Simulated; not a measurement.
# GaO: phonon spectrum, part 2 of 4

This session takes GaO and sets out to find the equilibrium cell, relax to small forces and stress and test dynamical stability over the zone.

DFT PBE, scalar-relativistic, plane waves, PAW. This is a trial structure built by rule; it need not be a known or stable form of this composition.

## Step 4: Relaxing cell and atoms

File input.yaml:

```yaml
crystal:
  lattice:
    - [1.552432538, 0.8962973437, 6.998188105]
    - [-1.552432538, 0.8962973437, 6.998188105]
    - [0.0, -1.7925946874, 6.998188105]
  atoms:
    - { symbol: Ga, position: [0.9404138621, 0.9404138621, 0.9404138621] }
    - { symbol: Ga, position: [0.0595861379, 0.0595861379, 0.0595861379] }
    - { symbol: O, position: [0.2389372984, 0.2389372984, 0.2389372984] }
    - { symbol: O, position: [0.7610627016, 0.7610627016, 0.7610627016] }
basis:
  ecutwfc: 420
kpoints:
  mp_grid: { grid: [12, 12, 12] }
hamiltonian:
  xc: pbe
scf:
  occupations: { method: gaussian, width: 0.02 }
output:
  forces: true
  stress: true
  eigenvalues: true
  write_density: true
  write_potential: true
  elf: true
  volumetric_format: npy
relax:
  adjacent_minimum: "off"
  f_tol: 0.005
  max_steps: 80
  cell: { stress_tol: 0.05 }
```

Started as:

```console
$ dft run input.yaml --threads 2 --pin off --max-ram 6144MiB --backend cpu --events-out ev --progress --plain --runs-dir out
```

Output:

```text
Warning: RAYON_NUM_THREADS=2 ignored (pool sized by the plan → 2); use --threads N
basis.fft_grid_basis auto: the FFT boxes are laid along the combinations [[1, -1, 0], [0, 1, 0], [0, -1, 1]] of the cell's own vectors, 3.105, 7.224 and 3.105 Å long. The dense box has 24×50×24 points. Along the cell's own vectors, as sized, it would have 50×50×50, 4.34 times as many. Of the 12 symmetry operations that the crystal satisfies within crystal.symmetry.tolerance (time reversal apart; of a slab, those that keep its plane) the dense box along the cell's own vectors carries 12, and the one as laid loses 8 of those. basis.fft_grid_basis: typed keeps the cell's own vectors: state it where this run's energies or levels are differenced outside the engine with another run's, or held beside a run that keeps those vectors. Those combinations have planes normal to reciprocal vector 3, as the cell's own vectors have. Each planar average written beside output.write_density, output.write_potential has a row for each plane of the box: 24. The volumetric files lie along those combinations, not along the cell's own vectors: a cube or XSF file states them, and fields.json those of NumPy files.
Engine: dft, aarch64-unknown-linux-gnu
Pseudopotentials: kind: paw
Pseudopotential: Ga, paw, valence charge 13, recommended cutoff 420 eV (normal), Ga.paw
Pseudopotential: O, paw, valence charge 6, recommended cutoff 420 eV (normal), O.paw
Functional definition: PBE
  parameter kappa = 0.804
  parameter beta = 0.06672455060314922
  exchange = pbe_x(kappa = kappa, mu = beta*pi^2/3)
  correlation = pbe_c(beta = beta)
Crystal: 4 atoms, lattice volume = 58.425 Å³
Basis set: ecut = 420 eV, 1133 PW (Γ), FFT grids on a1−a2, a2, −a2+a3, exchange–correlation on 48×100×48 points (8 copies of the dense FFT grid, shifted against one another)
Bands: 23, of which v1, the nominal top of the filled ones, is band 19 counted from 1 (18 counted from 0)
Symmetry: 12 space group operations
Space group: R-3m (ITA 166), of the structure as read, at distance tolerance 3.9e-5 Å
k-points: 189 of 1728
Non-local potential: Ga, projectors of the file, l = 0: 2, l = 1: 2, l = 2: 3, l = 3: 1
Non-local potential: O, projectors of the file, l = 0: 2, l = 1: 2, l = 2: 1
PAW form: soft (Blöchl's): semilocal exchange-correlation on the pseudo side does not see the compensation charge
PAW one-centre angular grid: Ga, 590 points (default); XC on 64 Gauss nodes
PAW one-centre angular grid: O, 110 points (default); XC on 64 Gauss nodes
Initial density: superposition of atomic densities (neutral atoms: chi_scale 0, normalization atom), corrected by the library's trained network
Initial wavefunctions: pseudopotential atomic-orbital guess
Functional: x = pbe(κ = 0.804, μ = 0.2195149727645171), c = pbe(β = 0.06672455060314922)
SCF iter   1: F=—  HF=-8701.686908 eV  |F-HF|=—  |Δ(HF+E_count)|=         —  Δρ=6.23e-3  dr2=2.90e-2  ethr=1.77e-3  ⟨swp⟩=6.0  Hψ=18280  notcnv=0
preconditioner: auto → none  [insulator: Δε(μ)=1.126 eV  Ē_g=16.293 eV  σ=0.020 eV  W_gap=1.00  n_scr=16 (ndim 8)  ℏωp=29.9 eV  f_vac=0.141  D(μ)=0.00/eV (n_scr^D=0)  ε∞_Penn≈4.4]
SCF iter   2: F=—  HF=-8701.686924 eV  |F-HF|=—  |Δ(HF+E_count)|=   1.64e-5  Δρ=6.34e-3  dr2=2.71e-2  ethr=7.63e-5  ⟨swp⟩=3.7  Hψ=10658  notcnv=0
SCF iter   3: F=—  HF=-8701.680862 eV  |F-HF|=—  |Δ(HF+E_count)|=   6.06e-3  Δρ=1.45e-3  dr2=6.23e-4  ethr=7.12e-5  ⟨swp⟩=2.1  Hψ=6259  notcnv=0
SCF iter   4: F=—  HF=-8701.680953 eV  |F-HF|=—  |Δ(HF+E_count)|=   9.09e-5  Δρ=1.78e-4  dr2=1.13e-5  ethr=1.64e-6  ⟨swp⟩=2.0  Hψ=8534  notcnv=0
SCF iter   5: F=—  HF=-8701.680934 eV  |F-HF|=—  |Δ(HF+E_count)|=   1.93e-5  Δρ=6.01e-5  dr2=7.87e-7  ethr=2.98e-8  ⟨swp⟩=2.9  Hψ=7812  notcnv=0
SCF iter   6: F=-8701.680936 eV  HF=-8701.680936 eV  |F-HF|=1.85e-7  |Δ(HF+E_count)|=   1.96e-6  Δρ=1.86e-5  dr2=9.11e-8  ethr=2.63e-10  ⟨swp⟩=10.3  Hψ=33833  notcnv=0
SCF 1 converged in 6 iterations: F = -8701.680936 eV  dr2 = 9.11e-8
relax step   1: F+E_penalty+E_count = -8701.68093599 eV  Δ(F+E_penalty+E_count) = +0.000e0 eV  max|allowed force component| = 3.809e-2 eV/Å  Δτ_max = 0.0000 Å  P = +0.209 GPa  Ω = 58.425 Å³  (6 SCF iters, dr2 threshold 1.00e-7 eV, accepted)
Crystal: 4 atoms, lattice volume = 58.438 Å³
Basis set: ecut = 420 eV, 1139 PW (Γ), FFT grids on a1−a2, a2, −a2+a3, exchange–correlation on 48×100×48 points (8 copies of the dense FFT grid, shifted against one another)
Initial density: handed on by an earlier stage of this run
Initial wavefunctions: those handed on with the density
iter 1 solved again at ethr=6.67e-7 eV; its pass at ethr=3.10e-3 eV (dr2=2.54e-4 eV) is discarded
SCF iter   1: F=—  HF=-8701.681205 eV  |F-HF|=—  |Δ(HF+E_count)|=         —  Δρ=1.15e-3  dr2=2.53e-4  ethr=6.67e-7  ⟨swp⟩=2.0  Hψ=22081  notcnv=0
preconditioner: auto → none  [insulator: Δε(μ)=1.132 eV  Ē_g=16.286 eV  σ=0.020 eV  W_gap=1.00  n_scr=16 (ndim 8)  ℏωp=29.9 eV  f_vac=0.141  D(μ)=0.00/eV (n_scr^D=0)  ε∞_Penn≈4.4]
SCF iter   2: F=—  HF=-8701.681144 eV  |F-HF|=—  |Δ(HF+E_count)|=   6.11e-5  Δρ=4.34e-4  dr2=3.45e-5  ethr=6.66e-7  ⟨swp⟩=2.0  Hψ=7663  notcnv=0
SCF iter   3: F=—  HF=-8701.681123 eV  |F-HF|=—  |Δ(HF+E_count)|=   2.08e-5  Δρ=1.97e-4  dr2=2.08e-5  ethr=9.07e-8  ⟨swp⟩=2.3  Hψ=6331  notcnv=0
SCF iter   4: F=—  HF=-8701.681121 eV  |F-HF|=—  |Δ(HF+E_count)|=   2.15e-6  Δρ=8.98e-5  dr2=3.24e-6  ethr=5.48e-8  ⟨swp⟩=2.8  Hψ=7404  notcnv=0
SCF iter   5: F=—  HF=-8701.681121 eV  |F-HF|=—  |Δ(HF+E_count)|=   3.55e-8  Δρ=2.54e-5  dr2=1.59e-7  ethr=8.52e-9  ⟨swp⟩=2.0  Hψ=5433  notcnv=0
SCF iter   6: F=-8701.681121 eV  HF=-8701.681121 eV  |F-HF|=4.69e-9  |Δ(HF+E_count)|=   1.78e-7  Δρ=5.21e-6  dr2=8.61e-9  ethr=3.82e-10  ⟨swp⟩=9.1  Hψ=30214  notcnv=0
SCF 2 converged in 6 iterations: F = -8701.681121 eV  dr2 = 8.61e-9
relax step   2: F+E_penalty+E_count = -8701.68112138 eV  Δ(F+E_penalty+E_count) = -1.854e-4 eV  max|allowed force component| = 6.658e-3 eV/Å  Δτ_max = 0.0047 Å  P = +0.037 GPa  Ω = 58.438 Å³  energy of the carried Pulay correction = -3.979e-5 eV  (6 SCF iters, dr2 threshold 1.45e-7 eV, accepted)
Crystal: 4 atoms, lattice volume = 58.360 Å³
iter 1 solved again at ethr=2.93e-7 eV; its pass at ethr=3.10e-3 eV (dr2=1.11e-4 eV) is discarded
SCF iter   1: F=—  HF=-8701.681437 eV  |F-HF|=—  |Δ(HF+E_count)|=         —  Δρ=7.61e-4  dr2=1.09e-4  ethr=2.93e-7  ⟨swp⟩=2.0  Hψ=21603  notcnv=0
preconditioner: auto → none  [insulator: Δε(μ)=1.127 eV  Ē_g=16.284 eV  σ=0.020 eV  W_gap=1.00  n_scr=16 (ndim 8)  ℏωp=30.0 eV  f_vac=0.140  D(μ)=0.00/eV (n_scr^D=0)  ε∞_Penn≈4.4]
SCF iter   2: F=—  HF=-8701.681424 eV  |F-HF|=—  |Δ(HF+E_count)|=   1.29e-5  Δρ=3.71e-4  dr2=4.46e-5  ethr=2.87e-7  ⟨swp⟩=3.0  Hψ=7938  notcnv=0
SCF iter   3: F=—  HF=-8701.681403 eV  |F-HF|=—  |Δ(HF+E_count)|=   2.14e-5  Δρ=2.16e-4  dr2=1.70e-5  ethr=1.17e-7  ⟨swp⟩=2.5  Hψ=7903  notcnv=0
SCF iter   4: F=—  HF=-8701.681400 eV  |F-HF|=—  |Δ(HF+E_count)|=   2.21e-6  Δρ=5.97e-5  dr2=5.41e-7  ethr=4.48e-8  ⟨swp⟩=2.0  Hψ=5351  notcnv=0
SCF iter   5: F=—  HF=-8701.681401 eV  |F-HF|=—  |Δ(HF+E_count)|=   6.18e-7  Δρ=1.33e-5  dr2=4.95e-8  ethr=1.42e-9  ⟨swp⟩=2.0  Hψ=7530  notcnv=0
SCF iter   6: F=-8701.681401 eV  HF=-8701.681401 eV  |F-HF|=1.20e-9  |Δ(HF+E_count)|=   1.84e-8  Δρ=2.51e-6  dr2=1.52e-9  ethr=3.68e-11  ⟨swp⟩=8.0  Hψ=26981  notcnv=0
SCF 3 converged in 6 iterations: F = -8701.681401 eV  dr2 = 1.52e-9
relax step   3: F+E_penalty+E_count = -8701.68140112 eV  Δ(F+E_penalty+E_count) = -2.797e-4 eV  max|allowed force component| = 5.132e-3 eV/Å  Δτ_max = 0.0037 Å  P = -0.007 GPa  Ω = 58.360 Å³  energy of the carried Pulay correction = +2.004e-4 eV  (6 SCF iters, dr2 threshold 1.40e-8 eV, accepted)
Crystal: 4 atoms, lattice volume = 58.237 Å³
iter 1 solved again at ethr=4.42e-7 eV; its pass at ethr=3.10e-3 eV (dr2=1.68e-4 eV) is discarded
SCF iter   1: F=—  HF=-8701.681833 eV  |F-HF|=—  |Δ(HF+E_count)|=         —  Δρ=9.08e-4  dr2=1.65e-4  ethr=4.42e-7  ⟨swp⟩=2.1  Hψ=22071  notcnv=0
preconditioner: auto → none  [insulator: Δε(μ)=1.119 eV  Ē_g=16.285 eV  σ=0.020 eV  W_gap=1.00  n_scr=16 (ndim 8)  ℏωp=30.0 eV  f_vac=0.138  D(μ)=0.00/eV (n_scr^D=0)  ε∞_Penn≈4.4]
SCF iter   2: F=—  HF=-8701.681815 eV  |F-HF|=—  |Δ(HF+E_count)|=   1.84e-5  Δρ=4.63e-4  dr2=7.61e-5  ethr=4.35e-7  ⟨swp⟩=3.0  Hψ=7938  notcnv=0
SCF iter   3: F=—  HF=-8701.681796 eV  |F-HF|=—  |Δ(HF+E_count)|=   1.85e-5  Δρ=2.67e-4  dr2=2.31e-5  ethr=2.00e-7  ⟨swp⟩=2.8  Hψ=7893  notcnv=0
SCF iter   4: F=—  HF=-8701.681795 eV  |F-HF|=—  |Δ(HF+E_count)|=   1.46e-6  Δρ=1.10e-4  dr2=2.78e-6  ethr=6.07e-8  ⟨swp⟩=2.0  Hψ=4965  notcnv=0
SCF iter   5: F=—  HF=-8701.681795 eV  |F-HF|=—  |Δ(HF+E_count)|=   1.36e-7  Δρ=2.74e-5  dr2=1.89e-7  ethr=7.32e-9  ⟨swp⟩=2.9  Hψ=7450  notcnv=0
SCF iter   6: F=-8701.681795 eV  HF=-8701.681795 eV  |F-HF|=2.64e-9  |Δ(HF+E_count)|=   2.94e-8  Δρ=4.20e-6  dr2=4.05e-9  ethr=1.86e-11  ⟨swp⟩=6.0  Hψ=30008  notcnv=0
SCF 4 converged in 6 iterations: F = -8701.681795 eV  dr2 = 4.05e-9
relax step   4: F+E_penalty+E_count = -8701.68179499 eV  Δ(F+E_penalty+E_count) = -3.939e-4 eV  max|allowed force component| = 8.076e-4 eV/Å  Δτ_max = 0.0045 Å  P = -0.016 GPa  Ω = 58.237 Å³  energy of the carried Pulay correction = +5.743e-4 eV  (6 SCF iters, dr2 threshold 7.05e-9 eV, accepted)
Initial wavefunctions: pseudopotential atomic-orbital guess (no wavefunctions were taken with the density)
iter 1 solved again at ethr=8.14e-8 eV; its pass at ethr=3.10e-3 eV (dr2=3.09e-5 eV) is discarded
SCF iter   1: F=—  HF=-8701.681175 eV  |F-HF|=—  |Δ(HF+E_count)|=         —  Δρ=4.28e-5  dr2=1.54e-7  ethr=8.14e-8  ⟨swp⟩=3.1  Hψ=31188  notcnv=0
preconditioner: auto → none  [insulator: Δε(μ)=1.122 eV  Ē_g=16.282 eV  σ=0.020 eV  W_gap=1.00  n_scr=16 (ndim 8)  ℏωp=30.0 eV  f_vac=0.138  D(μ)=0.00/eV (n_scr^D=0)  ε∞_Penn≈4.4]
SCF iter   2: F=—  HF=-8701.681165 eV  |F-HF|=—  |Δ(HF+E_count)|=   9.94e-6  Δρ=2.16e-5  dr2=8.10e-8  ethr=4.06e-10  ⟨swp⟩=2.0  Hψ=7938  notcnv=0
SCF iter   3: F=—  HF=-8701.681166 eV  |F-HF|=—  |Δ(HF+E_count)|=   9.77e-8  Δρ=1.31e-5  dr2=6.29e-8  ethr=2.13e-10  ⟨swp⟩=2.3  Hψ=7374  notcnv=0
SCF iter   4: F=—  HF=-8701.681166 eV  |F-HF|=—  |Δ(HF+E_count)|=   1.33e-8  Δρ=1.45e-6  dr2=2.99e-10  ethr=1.65e-10  ⟨swp⟩=2.0  Hψ=5578  notcnv=0
SCF iter   5: F=—  HF=-8701.681166 eV  |F-HF|=—  |Δ(HF+E_count)|=  8.93e-10  Δρ=5.62e-7  dr2=4.73e-11  ethr=1.00e-12  ⟨swp⟩=6.1  Hψ=21923  notcnv=0
SCF iter   6: F=-8701.681166 eV  HF=-8701.681166 eV  |F-HF|=0.00e0  |Δ(HF+E_count)|=  1.24e-10  Δρ=6.65e-8  dr2=1.38e-12  ethr=1.00e-12  ⟨swp⟩=6.0  Hψ=19962  notcnv=0
SCF 5 converged in 6 iterations: F = -8701.681166 eV  dr2 = 1.38e-12
relax step   5: F+E_penalty+E_count = -8701.68116561 eV  Δ(F+E_penalty+E_count) = +6.294e-4 eV  max|allowed force component| = 6.179e-4 eV/Å  Δτ_max = 0.0000 Å  P = -0.033 GPa  Ω = 58.237 Å³  stress off target by 3.60e-2 GPa  SCF on the basis re-selected at this cell (its energy is not comparable with the rows above)  (6 SCF iters)
basis re-selected at this cell: Δ(F+E_penalty+E_count) = +6.294e-4 eV, ΔP = -0.017 GPa vs the last step (what re-selecting the basis moved, of the pressure what is left beyond the Pulay correction that the steps carried, after the strain that the cell walked since its last selection, with what the two solves' SCF thresholds leave and, on support functions, any second-order correction that the steps lacked; it is no measure of the basis error at this ecutwfc). This SCF's stress stands 3.60e-2 GPa from its target on what of the cell is left free (relax.cell.stress_tol is 5.00e-2 GPa) and its largest allowed force component is 6.18e-4 eV/Å (relax.f_tol is 5.00e-3 eV/Å): within both
SCF converged after 6 iterations
Free energy (F): -8701.681166 eV
Harris-Foulkes:  -8701.681166 eV  (|F-HF|=0.00e0)
Internal energy: -8701.681166 eV  (E = F + TS)
E sigma→0 (E₀):  -8701.681166 eV
Fermi energy:    6.633726 eV
--- Per-component energies (eV) ---
  E_band       = -159.769916
  E_kinetic    = 579.510025
  E_local      = -5096.488003  (includes V_loc(G=0)·N_el)
  E_nonlocal   = 952.659306
  E_hartree    = 2306.229550
  E_xc         = -283.313752
  E_vxc        = -301.371404  (∫ρ·V_xc dr)
  E_paw        = -4301.233973  (= ΣΔE_a)
  E_vpaw       = -906.543659  (= ΣTr[D̂ρ^β])
  E_aug_tail   = 0.004781  (compensation charges beyond the density's cutoff)
  E_ewald      = -2859.049099
  E_smearing   = -0.000000  (= −TS)
  E_closure    = -0.000000  (closes the sum)
  Σ components = -8701.681166   (vs F -8701.681166, Δ=0.00e0)
--- Forces (eV/Å), atoms counted from 1 ---
  atom   1  Ga    -0.00000000    -0.00000000     0.00043131
  atom   2  Ga     0.00000000     0.00000000    -0.00043131
  atom   3  O     -0.00000000    -0.00000000     0.00061785
  atom   4  O      0.00000000     0.00000000    -0.00061785
  max |Σ_I F_I| component: 1.08e-19 eV/Å
--- Stress (GPa, compression-positive) ---
       -0.030833       0.000000       0.000000
        0.000000      -0.030833       0.000000
        0.000000       0.000000      -0.035993
  P = ⅓ Tr σ = -0.0326 GPa (-0.326 kbar)
--- Band table (eV; the first three rows and the last of 189) ---
  k-point 0: bands = ["-12.6395", "-12.5030", "-7.6813", "-7.6813", "-7.6709", "-7.6709", "-7.5797", "-7.4287", "-7.4287", "-7.3037", "-7.3037", "-7.1906", "-0.6103", "2.9365", "4.0034", "4.0034", "4.0059", "4.0059", "4.9998", "7.9717", "10.4141", "15.6328", "16.3578"]
  k-point 1: bands = ["-12.5997", "-12.4693", "-7.6727", "-7.6668", "-7.6663", "-7.6581", "-7.5575", "-7.4351", "-7.4289", "-7.3146", "-7.3051", "-7.1697", "-0.5165", "2.8266", "3.5777", "3.7655", "3.9258", "3.9344", "5.2385", "8.3073", "10.6746", "15.3894", "15.6857"]
  k-point 2: bands = ["-12.4909", "-12.3779", "-7.6643", "-7.6288", "-7.6238", "-7.6216", "-7.5093", "-7.4401", "-7.4271", "-7.3319", "-7.3088", "-7.1219", "-0.2769", "2.2674", "2.8089", "3.5448", "3.7211", "3.7406", "5.5665", "9.0408", "11.2827", "13.7466", "15.6559"]
  k-point 188: bands = ["-12.5758", "-12.5681", "-7.6810", "-7.6810", "-7.6713", "-7.6713", "-7.5623", "-7.4288", "-7.4288", "-7.3034", "-7.3034", "-7.2151", "-0.4656", "2.4271", "3.9740", "3.9740", "4.0347", "4.0347", "5.9104", "7.1942", "10.7752", "14.5523", "16.4161"]
--- Relaxed structure (4 steps of the walk, 4 accepted, 1 SCFs on fresh bases) ---
  F+E_penalty+E_count = -8701.68116561 eV   max|allowed force component| = 6.179e-4 eV/Å   (the final SCF, on the basis selected at the relaxed cell)
  cell:  # Å, volume = 58.2375 Å³
    - [1.5543699132694484, 0.8974158878463716, 6.958300169389338]
    - [-1.5543699132694484, 0.8974158878463716, 6.958300169389338]
    - [-3.993925516853944e-18, -1.7948317756927432, 6.958300169389338]
  atoms:
    - { symbol: Ga, position: [0.9399382550056947, 0.9399382550056947, 0.9399382550056947] }
    - { symbol: Ga, position: [0.060061744994305125, 0.060061744994305125, 0.060061744994305125] }
    - { symbol: O, position: [0.2383992215494472, 0.2383992215494472, 0.2383992215494472] }
    - { symbol: O, position: [0.7616007784505527, 0.7616007784505527, 0.7616007784505527] }
```

Wall time 35 s (2 threads of Arm Neoverse V2, shared host); peak memory 0.49 GiB.

The steps of the relaxation:

| step | E - E(step 1) (eV/cell) | largest force component (eV/Å) | pressure (GPa) | volume (Å³) |
| --- | --- | --- | --- | --- |
| 1 | 0.0000 | 0.0381 | 0.21 | 58.43 |
| 2 | -0.0002 | 0.0067 | 0.04 | 58.44 |
| 3 | -0.0005 | 0.0051 | -0.01 | 58.36 |
| 4 | -0.0009 | 0.0008 | -0.02 | 58.24 |
| 5 | -0.0002 | 0.0006 | -0.03 | 58.24 |

Step 1 is the start. Step 5 repeats the geometry before it on a plane-wave basis chosen anew for that cell, so its energy need not be comparable with the rows above.

Lengths and angles in the start's conventional setting:

|  | before | after | change |
| --- | --- | --- | --- |
| a (Å) | 3.105 | 3.109 | +0.1 % |
| b (Å) | 3.105 | 3.109 | +0.1 % |
| c (Å) | 20.995 | 20.875 | -0.6 % |
| volume (Å³/atom) | 14.61 | 14.56 | -0.3 % |
| shortest distance (Å) | 1.936 | 1.937 | +0.1 % |
| space group (0.01 Å) | R-3m | R-3m | same |

Forces and stress were held to the start's 12 operations: a distortion of lower symmetry was not tested.

The maps below are laid out on this run's own conventional cell (a, b, c = 3.109, 3.109, 20.875 Å).

Density in a lattice plane of the grid's cell (edges 3.11 and 20.87 Å, at 0.000 of the third edge), which holds Ga and O.

Values in e/Å³, 12 rows by 6 columns:
```
5.81 1.14 0.38 0.44 0.39 1.13
0.03 0.03 0.02 0.02 0.02 0.03
6.21 2.30 0.39 0.25 0.39 2.29
0.05 0.07 0.12 0.16 0.12 0.07
0.05 0.11 0.38 0.70 0.38 0.11
0.01 0.01 0.02 0.02 0.02 0.01
0.05 0.11 0.38 0.70 0.38 0.11
0.05 0.07 0.12 0.16 0.12 0.07
6.21 2.29 0.39 0.25 0.39 2.30
0.03 0.03 0.02 0.02 0.02 0.03
5.81 1.13 0.39 0.44 0.38 1.14
0.42 0.31 0.12 0.06 0.12 0.31
```
Columns run along the first of these edges and rows up along the second, over one cell in 6 and 12 even steps from the bottom left corner. Atoms in the plane (fractional): Ga at (0.00, 0.94), Ga at (0.00, 0.06), O at (0.00, 0.24), O at (0.00, 0.76).

ELF in the same plane.

Values, 12 rows by 6 columns:
```
0.08 0.16 0.33 0.57 0.33 0.16
0.09 0.04 0.01 0.01 0.01 0.04
0.47 0.79 0.35 0.14 0.35 0.79
0.04 0.12 0.44 0.60 0.44 0.12
0.03 0.11 0.33 0.44 0.33 0.11
0.00 0.00 0.01 0.01 0.01 0.00
0.03 0.11 0.33 0.44 0.33 0.11
0.04 0.12 0.44 0.60 0.44 0.12
0.47 0.79 0.35 0.14 0.35 0.79
0.09 0.04 0.01 0.01 0.01 0.04
0.08 0.16 0.33 0.57 0.33 0.16
0.76 0.76 0.45 0.09 0.45 0.76
```
Columns run along the first of these edges and rows up along the second, over one cell in 6 and 12 even steps from the bottom left corner. Atoms in the plane (fractional): Ga at (0.00, 0.94), Ga at (0.00, 0.06), O at (0.00, 0.24), O at (0.00, 0.76).

Both are smooth fields of the valence electrons: close to the nuclei they are not physical.

Outside the cores ELF peaks at 0.88 beside O, off the lines to its neighbours, 0.6 Å from O; 0.83 in the shell around O, 0.6 Å from O; 0.79 on the Ga–Ga line, 1.3 Å from Ga.

The cell was built by a swap of S by O in GaS; it need not be the stable form of this composition.

[end of part 2 of 4]
